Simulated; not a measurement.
**Ta2Sn: one candidate of a structure search**

The task: take a trial cell of Ta2Sn to zero force and stress.

Program: an electronic-structure code. Level of theory: DFT PBE, scalar-relativistic, plane waves, PAW. These are calculated values, not measurements.

## Step 1: The system as given

It takes space group Fm-3m (No. 225, cubic). Conventional cell: a = 6.213 Å, b = 6.213 Å, c = 6.213 Å, α = 90.00°, β = 90.00°, γ = 90.00°. Ta (site symmetry -43m) has 4 Sn at 2.69 Å in its first shell of neighbours. Sn (site symmetry m-3m) is surrounded by 8 Ta at 2.69 Å.

Structure file:

```
Ta Sn
1.0
     0.00000    3.10645    3.10645
     3.10645    0.00000    3.10645
     3.10645    3.10645    0.00000
Ta Sn
2 1
Direct
  0.25000 0.25000 0.25000
  0.75000 0.75000 0.75000
  0.00000 0.00000 0.00000
```

A structure generator made this guess: species swapped into a database cell of Ga2Au (Fm-3m, No. 225), with Ta on the Ga sites and Sn on the Au sites. Its size is a rough estimate.

## Step 2: A first look at the guess

input.yaml reads:

```yaml
crystal:
  lattice:
    - [0.0, 3.10644774, 3.10644774]
    - [3.10644774, 0.0, 3.10644774]
    - [3.10644774, 3.10644774, 0.0]
  atoms:
    - { symbol: Ta, position: [0.25, 0.25, 0.25] }
    - { symbol: Ta, position: [0.75, 0.75, 0.75] }
    - { symbol: Sn, position: [0.0, 0.0, 0.0] }
basis:
  ecutwfc: 420
kpoints:
  mp_grid: { grid: [6, 6, 6] }
hamiltonian:
  xc: pbe
scf:
  occupations: { method: gaussian, width: 0.1 }
  lower_state_search: "off"
output:
  forces: true
  stress: true
  eigenvalues: true
```

Run with:

```console
> dft run input.yaml --threads 1 --pin off --max-ram 2560MiB --backend cpu --events-out ev --progress --plain --runs-dir out
```

What it wrote, cut to the lines that bear on the results:

```text
[...]
SCF converged after 7 iterations
Free energy (F): -25885.864735 eV
[...]
E sigma→0 (E₀):  -25885.854890 eV
Entropy (-TS):   -0.019691 eV (-6.564 meV/atom)
Fermi energy:    16.712645 eV
[...]
--- Forces (eV/Å), atoms counted from 1 ---
  atom   1  Ta    -0.00000000    -0.00000000     0.00000000
  atom   2  Ta     0.00000000    -0.00000000     0.00000000
  atom   3  Sn    -0.00000000     0.00000000     0.00000000
[...]
--- Stress (GPa, compression-positive) ---
       19.613847       0.000000      -0.000000
        0.000000      19.613847      -0.000000
        0.000000       0.000000      19.613847
  P = ⅓ Tr σ = 19.6138 GPa (196.138 kbar)
--- Band table (eV; the first three rows and the last of 16) ---
  k-point 0: bands = ["-51.4184", "-51.3652", "-18.1193", "-18.1193", "-18.1193", "-17.8077", "-17.8077", "-17.8077", "-4.6960", "-4.6960", "-4.6960", "-4.6285", "-4.6285", "5.7699", "12.4077", "12.4077", "12.4077", "14.1479", "14.1479", "18.9889", "19.7146", "19.7146", "19.7146", "21.7426"]
[...]
```

It took 3.7 s on 1 thread of Intel Xeon at 2.50GHz (Skylake/Cascade Lake), shared host; peak memory 0.35 GiB.

From the probe: pressure 19.6 GPa, largest force 0.00 eV/Å, gap on this mesh none (metal). A cheap, loose relaxation comes first.

## Step 3: Coarse relaxation

input.yaml: that of step 2 with these lines changed.

```diff
@@ -22 +22,6 @@
   eigenvalues: true
+relax:
+  adjacent_minimum: "off"
+  f_tol: 0.04
+  max_steps: 70
+  cell: { stress_tol: 0.4 }
```

Run with:

```console
> dft run input.yaml --threads 1 --pin off --max-ram 2560MiB --backend cpu --events-out ev --progress --plain --runs-dir out
```

What it wrote:

```text
Warning: RAYON_NUM_THREADS=1 ignored (pool sized by the plan → 1); use --threads N
Engine: dft, x86_64-unknown-linux-gnu
Pseudopotentials: kind: paw
Pseudopotential: Ta, paw, valence charge 13, recommended cutoff 420 eV (normal), Ta.paw
Pseudopotential: Sn, paw, valence charge 14, recommended cutoff 420 eV (normal), Sn.paw
Functional definition: PBE
  parameter kappa = 0.804
  parameter beta = 0.06672455060314922
  exchange = pbe_x(kappa = kappa, mu = beta*pi^2/3)
  correlation = pbe_c(beta = beta)
Crystal: 3 atoms, lattice volume = 59.955 Å³
Basis set: ecut = 420 eV, 1211 PW (Γ), exchange–correlation on 60×60×60 points (8 copies of the dense FFT grid, shifted against one another)
Bands: 24, of which v1, the nominal top of the filled ones, is band 20 counted from 1 (19 counted from 0)
Symmetry: 48 space group operations
Space group: Fm-3m (ITA 225), of the structure as read, at distance tolerance 3.9e-5 Å
k-points: 16 of 216
Non-local potential: Ta, projectors of the file, l = 0: 3, l = 1: 2, l = 2: 2, l = 3: 1
Non-local potential: Sn, projectors of the file, l = 0: 2, l = 1: 2, l = 2: 2, l = 3: 2
PAW form: soft (Blöchl's): semilocal exchange-correlation on the pseudo side does not see the compensation charge
PAW one-centre angular grid: Ta, 590 points (default); XC on 64 Gauss nodes
PAW one-centre angular grid: Sn, 590 points (default); XC on 64 Gauss nodes
Initial density: superposition of atomic densities (neutral atoms: chi_scale 0, normalization atom), corrected by the library's trained network
Initial wavefunctions: pseudopotential atomic-orbital guess
Functional: x = pbe(κ = 0.804, μ = 0.2195149727645171), c = pbe(β = 0.06672455060314922)
SCF iter   1: F=—  HF=-25885.869765 eV  |F-HF|=—  |Δ(HF+E_count)|=         —  Δρ=5.76e-3  dr2=1.96e-2  ethr=1.77e-3  ⟨swp⟩=5.7  Hψ=1728  notcnv=0
preconditioner: auto → Kerker (q_TF=auto, 2.550 Å⁻¹)  [metal: Δε(μ)=0.089 eV  Ē_g=12.232 eV  σ=0.100 eV  W_gap=0.47  n_scr=14 (ndim 8)  ℏωp=23.5 eV  f_vac=0.000  D(μ)=3.73/eV (n_scr^D=50)]
SCF iter   2: F=—  HF=-25885.866506 eV  |F-HF|=—  |Δ(HF+E_count)|=   3.26e-3  Δρ=3.47e-3  dr2=7.34e-3  ethr=4.91e-5  ⟨swp⟩=1.1  Hψ=514  notcnv=0
SCF iter   3: F=—  HF=-25885.864778 eV  |F-HF|=—  |Δ(HF+E_count)|=   1.73e-3  Δρ=5.42e-4  dr2=2.67e-4  ethr=1.83e-5  ⟨swp⟩=2.0  Hψ=487  notcnv=0  defer=1
SCF iter   4: F=—  HF=-25885.864734 eV  |F-HF|=—  |Δ(HF+E_count)|=   4.33e-5  Δρ=2.25e-4  dr2=4.58e-5  ethr=6.67e-7  ⟨swp⟩=2.2  Hψ=502  notcnv=0  defer=1
SCF iter   5: F=—  HF=-25885.864735 eV  |F-HF|=—  |Δ(HF+E_count)|=   9.42e-7  Δρ=5.83e-5  dr2=4.26e-6  ethr=1.14e-7  ⟨swp⟩=2.1  Hψ=448  notcnv=0  defer=1
SCF iter   6: F=—  HF=-25885.864735 eV  |F-HF|=—  |Δ(HF+E_count)|=   2.03e-7  Δρ=1.31e-5  dr2=1.20e-7  ethr=1.06e-8  ⟨swp⟩=2.0  Hψ=474  notcnv=0  defer=1
SCF iter   7: F=-25885.864735 eV  HF=-25885.864735 eV  |F-HF|=2.40e-10  |Δ(HF+E_count)|=   5.79e-9  Δρ=2.01e-6  dr2=9.72e-10  ethr=2.50e-10  ⟨swp⟩=6.3  Hψ=1422  notcnv=0
SCF 1 converged in 7 iterations: F = -25885.864735 eV  dr2 = 9.72e-10
relax step   1: F+E_penalty+E_count = -25885.86473517 eV  Δ(F+E_penalty+E_count) = +0.000e0 eV  max|allowed force component| = 1.079e-17 eV/Å  Δτ_max = 0.0000 Å  P = +19.614 GPa  Ω = 59.955 Å³  (7 SCF iters, dr2 threshold 1.00e-7 eV, accepted)
Crystal: 3 atoms, lattice volume = 69.157 Å³
Basis set: ecut = 420 eV, 1363 PW (Γ), exchange–correlation on 60×60×60 points (8 copies of the dense FFT grid, shifted against one another)
Initial density: handed on by an earlier stage of this run
Initial wavefunctions: those handed on with the density
iter 1 solved again at ethr=1.68e-4 eV; its pass at ethr=3.10e-3 eV (dr2=6.73e-2 eV) is discarded
SCF iter   1: F=—  HF=-25886.256203 eV  |F-HF|=—  |Δ(HF+E_count)|=         —  Δρ=7.67e-3  dr2=6.52e-2  ethr=1.68e-4  ⟨swp⟩=1.1  Hψ=2446  notcnv=0
preconditioner: auto → Kerker (q_TF=auto, 2.490 Å⁻¹)  [metal: Δε(μ)=0.095 eV  Ē_g=12.009 eV  σ=0.100 eV  W_gap=0.49  n_scr=14 (ndim 8)  ℏωp=21.9 eV  f_vac=0.000  D(μ)=2.82/eV (n_scr^D=14)]
SCF iter   2: F=—  HF=-25886.245885 eV  |F-HF|=—  |Δ(HF+E_count)|=   1.03e-2  Δρ=4.56e-3  dr2=2.35e-2  ethr=1.63e-4  ⟨swp⟩=2.0  Hψ=451  notcnv=0
preconditioner: auto → none  [insulator: Δε(μ)=0.101 eV  Ē_g=11.921 eV  σ=0.100 eV  W_gap=0.51  n_scr=14 (ndim 8)  ℏωp=21.9 eV  f_vac=0.000  D(μ)=2.81/eV (n_scr^D=14)  ε∞_Penn≈4.4]
SCF iter   3: F=—  HF=-25886.239635 eV  |F-HF|=—  |Δ(HF+E_count)|=   6.25e-3  Δρ=7.15e-4  dr2=5.58e-4  ethr=5.88e-5  ⟨swp⟩=2.0  Hψ=491  notcnv=0
SCF iter   4: F=—  HF=-25886.239478 eV  |F-HF|=—  |Δ(HF+E_count)|=   1.56e-4  Δρ=2.11e-4  dr2=3.04e-5  ethr=1.39e-6  ⟨swp⟩=2.0  Hψ=574  notcnv=0
SCF iter   5: F=—  HF=-25886.239479 eV  |F-HF|=—  |Δ(HF+E_count)|=   3.17e-7  Δρ=4.57e-5  dr2=1.48e-6  ethr=7.61e-8  ⟨swp⟩=2.0  Hψ=560  notcnv=0
SCF iter   6: F=-25886.239479 eV  HF=-25886.239479 eV  |F-HF|=4.95e-9  |Δ(HF+E_count)|=   2.35e-7  Δρ=6.51e-6  dr2=1.19e-8  ethr=7.50e-10  ⟨swp⟩=7.1  Hψ=1813  notcnv=0
SCF 2 converged in 6 iterations: F = -25886.239479 eV  dr2 = 1.19e-8
relax step   2: F+E_penalty+E_count = -25886.23947901 eV  Δ(F+E_penalty+E_count) = -3.747e-1 eV  max|allowed force component| = 4.934e-17 eV/Å  Δτ_max = 0.0000 Å  P = -3.677 GPa  Ω = 69.157 Å³  energy of the carried Pulay correction = -4.386e-3 eV  (6 SCF iters, dr2 threshold 3.00e-7 eV, accepted)
Crystal: 3 atoms, lattice volume = 67.522 Å³
iter 1 solved again at ethr=3.22e-6 eV; its pass at ethr=3.10e-3 eV (dr2=1.29e-3 eV) is discarded
SCF iter   1: F=—  HF=-25886.262905 eV  |F-HF|=—  |Δ(HF+E_count)|=         —  Δρ=1.13e-3  dr2=1.24e-3  ethr=3.22e-6  ⟨swp⟩=2.0  Hψ=2274  notcnv=0
preconditioner: auto → none  [insulator: Δε(μ)=0.110 eV  Ē_g=11.871 eV  σ=0.100 eV  W_gap=0.56  n_scr=14 (ndim 8)  ℏωp=22.1 eV  f_vac=0.000  D(μ)=2.80/eV (n_scr^D=14)  ε∞_Penn≈4.5]
SCF iter   2: F=—  HF=-25886.262608 eV  |F-HF|=—  |Δ(HF+E_count)|=   2.97e-4  Δρ=4.19e-4  dr2=9.73e-5  ethr=3.10e-6  ⟨swp⟩=2.4  Hψ=562  notcnv=0
SCF iter   3: F=—  HF=-25886.262608 eV  |F-HF|=—  |Δ(HF+E_count)|=   1.10e-7  Δρ=1.79e-4  dr2=1.57e-5  ethr=2.43e-7  ⟨swp⟩=2.4  Hψ=586  notcnv=0
iter 4 did not close the SCF: its close was put off for the readings that it lacked (scf_convergence_deferred on its scf_iter line)
SCF iter   4: F=-25886.262610 eV  HF=-25886.262610 eV  |F-HF|=3.91e-8  |Δ(HF+E_count)|=   2.15e-6  Δρ=2.46e-5  dr2=1.92e-7  ethr=3.92e-8  ⟨swp⟩=2.0  Hψ=469  notcnv=0
iter 5 did not close the SCF: its close was put off for the readings that it lacked (scf_convergence_deferred on its scf_iter line)
SCF iter   5: F=-25886.262610 eV  HF=-25886.262610 eV  |F-HF|=3.81e-9  |Δ(HF+E_count)|=   9.53e-8  Δρ=4.97e-6  dr2=1.07e-8  ethr=4.80e-10  ⟨swp⟩=2.1  Hψ=591  notcnv=0
SCF iter   6: F=-25886.262610 eV  HF=-25886.262610 eV  |F-HF|=1.09e-11  |Δ(HF+E_count)|=   6.44e-9  Δρ=6.64e-7  dr2=1.15e-10  ethr=2.68e-11  ⟨swp⟩=1.8  Hψ=1168  notcnv=0
SCF 3 converged in 6 iterations: F = -25886.262610 eV  dr2 = 1.15e-10
relax step   3: F+E_penalty+E_count = -25886.26261044 eV  Δ(F+E_penalty+E_count) = -2.313e-2 eV  max|allowed force component| = 3.547e-17 eV/Å  Δτ_max = 0.0000 Å  P = -0.647 GPa  Ω = 67.522 Å³  energy of the carried Pulay correction = -3.653e-3 eV  (6 SCF iters, dr2 threshold 3.00e-7 eV, accepted)
Crystal: 3 atoms, lattice volume = 67.182 Å³
iter 1 solved again at ethr=1.61e-7 eV; its pass at ethr=3.10e-3 eV (dr2=6.42e-5 eV) is discarded
SCF iter   1: F=—  HF=-25886.263432 eV  |F-HF|=—  |Δ(HF+E_count)|=         —  Δρ=2.46e-4  dr2=5.93e-5  ethr=1.61e-7  ⟨swp⟩=3.0  Hψ=2244  notcnv=0
preconditioner: auto → none  [insulator: Δε(μ)=0.107 eV  Ē_g=11.907 eV  σ=0.100 eV  W_gap=0.54  n_scr=14 (ndim 8)  ℏωp=22.2 eV  f_vac=0.000  D(μ)=2.83/eV (n_scr^D=26)  ε∞_Penn≈4.5]
SCF iter   2: F=—  HF=-25886.263421 eV  |F-HF|=—  |Δ(HF+E_count)|=   1.07e-5  Δρ=8.92e-5  dr2=4.43e-6  ethr=1.48e-7  ⟨swp⟩=2.4  Hψ=561  notcnv=0
SCF iter   3: F=—  HF=-25886.263421 eV  |F-HF|=—  |Δ(HF+E_count)|=   1.59e-7  Δρ=3.85e-5  dr2=7.20e-7  ethr=1.11e-8  ⟨swp⟩=2.3  Hψ=568  notcnv=0
iter 4 did not close the SCF: its close was put off for the readings that it lacked (scf_convergence_deferred on its scf_iter line)
SCF iter   4: F=-25886.263421 eV  HF=-25886.263421 eV  |F-HF|=1.67e-9  |Δ(HF+E_count)|=   1.04e-7  Δρ=5.42e-6  dr2=9.25e-9  ethr=1.80e-9  ⟨swp⟩=2.0  Hψ=468  notcnv=0
iter 5 did not close the SCF: its close was put off for the readings that it lacked (scf_convergence_deferred on its scf_iter line)
SCF iter   5: F=-25886.263421 eV  HF=-25886.263421 eV  |F-HF|=2.07e-10  |Δ(HF+E_count)|=   5.22e-9  Δρ=1.09e-6  dr2=4.99e-10  ethr=2.31e-11  ⟨swp⟩=2.0  Hψ=571  notcnv=0
SCF iter   6: F=-25886.263421 eV  HF=-25886.263421 eV  |F-HF|=3.64e-12  |Δ(HF+E_count)|=  3.06e-10  Δρ=1.37e-7  dr2=5.02e-12  ethr=1.25e-12  ⟨swp⟩=1.0  Hψ=1139  notcnv=0
SCF 4 converged in 6 iterations: F = -25886.263421 eV  dr2 = 5.02e-12
relax step   4: F+E_penalty+E_count = -25886.26342080 eV  Δ(F+E_penalty+E_count) = -8.104e-4 eV  max|allowed force component| = 4.009e-17 eV/Å  Δτ_max = 0.0000 Å  P = +0.031 GPa  Ω = 67.182 Å³  energy of the carried Pulay correction = -3.498e-3 eV  (6 SCF iters, dr2 threshold 3.00e-7 eV, accepted)
Basis set: ecut = 420 eV, 1363 PW (Γ), exchange–correlation on 64×64×64 points (8 copies of the dense FFT grid, shifted against one another)
Initial wavefunctions: pseudopotential atomic-orbital guess (no wavefunctions were taken with the density)
iter 1 solved again at ethr=2.74e-8 eV; its pass at ethr=3.10e-3 eV (dr2=1.10e-5 eV) is discarded
SCF iter   1: F=—  HF=-25886.266854 eV  |F-HF|=—  |Δ(HF+E_count)|=         —  Δρ=4.74e-4  dr2=6.84e-6  ethr=2.74e-8  ⟨swp⟩=3.4  Hψ=2849  notcnv=0
preconditioner: auto → none  [insulator: Δε(μ)=0.107 eV  Ē_g=11.912 eV  σ=0.100 eV  W_gap=0.54  n_scr=14 (ndim 8)  ℏωp=22.2 eV  f_vac=0.000  D(μ)=2.83/eV (n_scr^D=26)  ε∞_Penn≈4.5]
SCF iter   2: F=—  HF=-25886.267261 eV  |F-HF|=—  |Δ(HF+E_count)|=   4.07e-4  Δρ=2.35e-4  dr2=1.56e-6  ethr=1.71e-8  ⟨swp⟩=2.5  Hψ=558  notcnv=0
SCF iter   3: F=—  HF=-25886.267396 eV  |F-HF|=—  |Δ(HF+E_count)|=   1.35e-4  Δρ=1.67e-5  dr2=2.67e-8  ethr=3.90e-9  ⟨swp⟩=2.9  Hψ=763  notcnv=0
SCF iter   4: F=—  HF=-25886.267397 eV  |F-HF|=—  |Δ(HF+E_count)|=   6.11e-7  Δρ=3.15e-6  dr2=4.56e-9  ethr=6.67e-11  ⟨swp⟩=2.0  Hψ=575  notcnv=0
iter 5 did not close the SCF: its close was put off for the readings that it lacked (scf_convergence_deferred on its scf_iter line)
SCF iter   5: F=-25886.267397 eV  HF=-25886.267397 eV  |F-HF|=1.12e-9  |Δ(HF+E_count)|=   7.89e-9  Δρ=9.83e-7  dr2=1.35e-10  ethr=1.14e-11  ⟨swp⟩=2.0  Hψ=573  notcnv=0
SCF iter   6: F=-25886.267397 eV  HF=-25886.267397 eV  |F-HF|=1.46e-11  |Δ(HF+E_count)|=   1.13e-9  Δρ=1.36e-7  dr2=4.94e-12  ethr=1.00e-12  ⟨swp⟩=2.8  Hψ=1143  notcnv=0
SCF 5 converged in 6 iterations: F = -25886.267397 eV  dr2 = 4.94e-12
relax step   5: F+E_penalty+E_count = -25886.26739660 eV  Δ(F+E_penalty+E_count) = -3.976e-3 eV  max|allowed force component| = 3.315e-17 eV/Å  Δτ_max = 0.0000 Å  P = +0.048 GPa  Ω = 67.182 Å³  stress off target by 4.78e-2 GPa  SCF on the basis re-selected at this cell (its energy is not comparable with the rows above)  (6 SCF iters)
basis re-selected at this cell: Δ(F+E_penalty+E_count) = -3.976e-3 eV, ΔP = +0.017 GPa vs the last step (what re-selecting the basis moved, of the pressure what is left beyond the Pulay correction that the steps carried, after the strain that the cell walked since its last selection, with what the two solves' SCF thresholds leave and, on support functions, any second-order correction that the steps lacked; it is no measure of the basis error at this ecutwfc). The dense FFT grid was sized anew with the basis: this SCF ran on 32×32×32 points, the steps before it on 30×30×30, so part of this shift can come from that change (see relax.cell in the input reference). This SCF's stress stands 4.78e-2 GPa from its target on what of the cell is left free (relax.cell.stress_tol is 4.00e-1 GPa) and its largest allowed force component is 3.32e-17 eV/Å (relax.f_tol is 4.00e-2 eV/Å): within both
SCF converged after 6 iterations
Free energy (F): -25886.267397 eV
Harris-Foulkes:  -25886.267397 eV  (|F-HF|=1.46e-11)
Internal energy: -25886.253238 eV  (E = F + TS)
E sigma→0 (E₀):  -25886.260317 eV
Entropy (-TS):   -0.014158 eV (-4.719 meV/atom)
Fermi energy:    14.608256 eV
--- Per-component energies (eV) ---
  E_band       = -367.196301
  E_kinetic    = 918.209595
  E_local      = -2320.716547  (includes V_loc(G=0)·N_el)
  E_nonlocal   = -3.268386
  E_hartree    = 1063.101070
  E_xc         = -817.255803
  E_vxc        = -501.660591  (∫ρ·V_xc dr)
  E_paw        = -20932.413314  (= ΣΔE_a)
  E_vpaw       = -585.962881  (= ΣTr[D̂ρ^β])
  E_aug_tail   = 0.000288  (compensation charges beyond the density's cutoff)
  E_ewald      = -3793.910141
  E_smearing   = -0.014158  (= −TS)
  E_closure    = 0.000000  (closes the sum)
  Σ components = -25886.267397   (vs F -25886.267397, Δ=0.00e0)
--- Forces (eV/Å), atoms counted from 1 ---
  atom   1  Ta     0.00000000     0.00000000    -0.00000000
  atom   2  Ta     0.00000000    -0.00000000     0.00000000
  atom   3  Sn     0.00000000    -0.00000000     0.00000000
  max |Σ_I F_I| component: 4.63e-17 eV/Å
--- Stress (GPa, compression-positive) ---
        0.047801       0.000000      -0.000000
        0.000000       0.047801      -0.000000
       -0.000000       0.000000       0.047801
  P = ⅓ Tr σ = 0.0478 GPa (0.478 kbar)
--- Band table (eV; the first three rows and the last of 16) ---
  k-point 0: bands = ["-53.7897", "-53.7592", "-20.3702", "-20.3702", "-20.3702", "-20.1649", "-20.1649", "-20.1649", "-6.6219", "-6.6219", "-6.6219", "-6.5553", "-6.5553", "4.3100", "10.8061", "10.8061", "10.8061", "12.3882", "12.3882", "16.4507", "17.1591", "17.1591", "17.1591", "18.8883"]
  k-point 1: bands = ["-53.7876", "-53.7612", "-20.3570", "-20.3569", "-20.3569", "-20.1824", "-20.1792", "-20.1792", "-6.6297", "-6.6239", "-6.6239", "-6.5537", "-6.5537", "4.6190", "10.4854", "10.9876", "10.9876", "12.5859", "12.5859", "16.2879", "16.6941", "16.6941", "17.2836", "17.3253"]
  k-point 2: bands = ["-53.7819", "-53.7667", "-20.3226", "-20.3203", "-20.3203", "-20.2253", "-20.2178", "-20.2178", "-6.6458", "-6.6279", "-6.6279", "-6.5506", "-6.5506", "5.3870", "9.8459", "11.4156", "11.4156", "13.1860", "13.1860", "14.9332", "15.3841", "15.6576", "15.6576", "15.8478"]
  k-point 15: bands = ["-53.7768", "-53.7717", "-20.4205", "-20.4013", "-20.3321", "-20.2086", "-20.1401", "-20.1264", "-6.6542", "-6.6414", "-6.6345", "-6.5501", "-6.5448", "6.4464", "9.3105", "10.7951", "12.4337", "12.5655", "13.2182", "13.5518", "15.1886", "15.3247", "15.4844", "15.9335"]
--- Relaxed structure (4 steps of the walk, 4 accepted, 1 SCFs on fresh bases) ---
  F+E_penalty+E_count = -25886.26739660 eV   max|allowed force component| = 3.315e-17 eV/Å   (the final SCF, on the basis selected at the relaxed cell)
  cell:  # Å, volume = 67.1824 Å³
    - [-1.0318128366613572e-33, 3.226575690478635, 3.226575690478635]
    - [3.226575690478635, -9.04428535838967e-34, 3.226575690478635]
    - [3.226575690478635, 3.226575690478635, 4.967987732073199e-34]
  atoms:
    - { symbol: Ta, position: [0.25, 0.25, 0.25] }
    - { symbol: Ta, position: [0.7500000000000001, 0.7500000000000001, 0.7500000000000001] }
    - { symbol: Sn, position: [-2.6446065424979904e-33, 1.5417802515219772e-33, 2.0937031516756272e-33] }
```

It took 16 s on 1 thread of Intel Xeon at 2.50GHz (Skylake/Cascade Lake), shared host; peak memory 0.38 GiB.

The steps of the relaxation:

| step | energy from step 1 (eV/cell) | largest force component (eV/Å) | pressure (GPa) | volume (Å³) |
| --- | --- | --- | --- | --- |
| 1 | 0.0000 | 0.0000 | 19.61 | 59.95 |
| 2 | -0.3747 | 0.0000 | -3.68 | 69.16 |
| 3 | -0.3979 | 0.0000 | -0.65 | 67.52 |
| 4 | -0.3987 | 0.0000 | 0.03 | 67.18 |
| 5 | -0.4027 | 0.0000 | 0.05 | 67.18 |

Step 1 is the start. Step 5 repeats the geometry before it on a plane-wave basis chosen anew for that cell, so its energy need not be comparable with the rows above.

Lengths and angles in the start's conventional setting:

|  | before | after | change |
| --- | --- | --- | --- |
| a (Å) | 6.213 | 6.453 | +3.9 % |
| b (Å) | 6.213 | 6.453 | +3.9 % |
| c (Å) | 6.213 | 6.453 | +3.9 % |
| volume (Å³/atom) | 19.98 | 22.39 | +12.1 % |
| shortest distance (Å) | 2.690 | 2.794 | +3.9 % |
| space group (0.01 Å) | Fm-3m | Fm-3m | same |

Forces and stress were held to the start's 48 operations: a distortion of lower symmetry was not tested.

[end of part 1 of 2]
